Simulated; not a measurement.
# CaTi: one candidate structure, part 2 of 2

Where does CaTi go from the start given, wurtzite type (P6_3mc, No. 186)?

DFT PBE, scalar-relativistic, plane waves, PAW. Earlier steps stand in the parts before.

### 4 The relaxation

File input.yaml:

```yaml
crystal:
  lattice:
    - [5.416189268, 0.0, 0.0]
    - [-2.708094634, 4.6905574978, 0.0]
    - [0.0, 0.0, 5.9384850999]
  atoms:
    - { symbol: Ca, position: [0.3333333333, 0.6666666667, 0.75] }
    - { symbol: Ca, position: [0.6666666667, 0.3333333333, 0.25] }
    - { symbol: Ti, position: [0.3333333333, 0.6666666667, 0.25] }
    - { symbol: Ti, position: [0.6666666667, 0.3333333333, 0.75] }
basis:
  ecutwfc: 420
kpoints:
  mp_grid: { grid: [12, 12, 8] }
hamiltonian:
  xc: pbe
scf:
  occupations: { method: gaussian, width: 0.1 }
output:
  forces: true
  stress: true
  eigenvalues: true
relax:
  adjacent_minimum: "off"
  f_tol: 0.01
  max_steps: 80
  cell: { stress_tol: 0.05 }
```

Started as:

```console
dft run input.yaml --threads 1 --pin off --max-ram 2560MiB --backend cpu --events-out ev --progress --plain --runs-dir out
```

Standard output, cut to the lines that bear on the results:

```text
Warning: RAYON_NUM_THREADS=1 ignored (pool sized by the plan → 1); use --threads N
[...]
Pseudopotentials: kind: paw
Pseudopotential: Ca, paw, valence charge 10, recommended cutoff 420 eV (normal), Ca.paw
Pseudopotential: Ti, paw, valence charge 12, recommended cutoff 420 eV (normal), Ti.paw
Functional definition: PBE
[...]
Crystal: 4 atoms, lattice volume = 150.867 Å³
[...]
  cell:  # Å, volume = 151.6757 Å³
    - [5.427205867795977, 0.0, 0.0]
    - [-2.7136029338979886, 4.700098153079286, 0.0]
    - [0.0, 0.0, 5.946108987908753]
  atoms:
    - { symbol: Ca, position: [0.3333333333333333, 0.6666666666666666, 0.7500000000000001] }
    - { symbol: Ca, position: [0.6666666666666666, 0.3333333333333333, 0.25] }
    - { symbol: Ti, position: [0.3333333333333333, 0.6666666666666666, 0.25] }
    - { symbol: Ti, position: [0.6666666666666666, 0.3333333333333333, 0.7500000000000001] }
```

It took 2.3 min on 1 thread of AMD EPYC (Zen 3), shared host; peak memory 0.62 GiB.

Relaxation path:

```csv
step,E - E(step 1) (eV/cell),largest force component (eV/Å),pressure (GPa),volume (Å³)
1,0.0000,0.0000,0.14,150.87
2,-0.0004,0.0000,0.05,151.68
3,-0.0005,0.0000,0.05,151.68
```

Step 1 is the start. Step 3 repeats the geometry before it on a plane-wave basis chosen anew for that cell, so its energy need not be comparable with the rows above.

|  | before | after | change |
| --- | --- | --- | --- |
| a (Å) | 5.416 | 5.427 | +0.2 % |
| b (Å) | 5.416 | 5.427 | +0.2 % |
| c (Å) | 5.938 | 5.946 | +0.1 % |
| volume (Å³/atom) | 37.72 | 37.92 | +0.5 % |
| shortest distance (Å) | 2.969 | 2.973 | +0.1 % |
| space group (0.01 Å) | P6_3/mmc | P6_3/mmc | same |

Forces and stress were held to the start's 24 operations: a distortion of lower symmetry was not tested.

### 5 Results

This closing draws on all 2 parts. Changes of volume or cell count from the first structure of part 1.

Formation energies count from the elements, computed with the same settings in runs not shown here.

```
                          quantity                                                                       value
                              cell  a = 5.427 Å, b = 5.427 Å, c = 5.946 Å, α = 90.00°, β = 90.00°, γ = 120.00°
                       space group                                                          P6_3/mmc (No. 194)
                            volume                                                               37.92 Å³/atom
                   gap on the mesh                                                                none (metal)
formation energy from the elements                                                              +1.877 eV/atom
```

**Reading.** The structure ended in another space group than at the start: P6_3mc to P6_3/mmc. The formation energy of +1.88 eV/atom is positive, so the elements lie lower than this structure; another structure of the compound can lie lower.
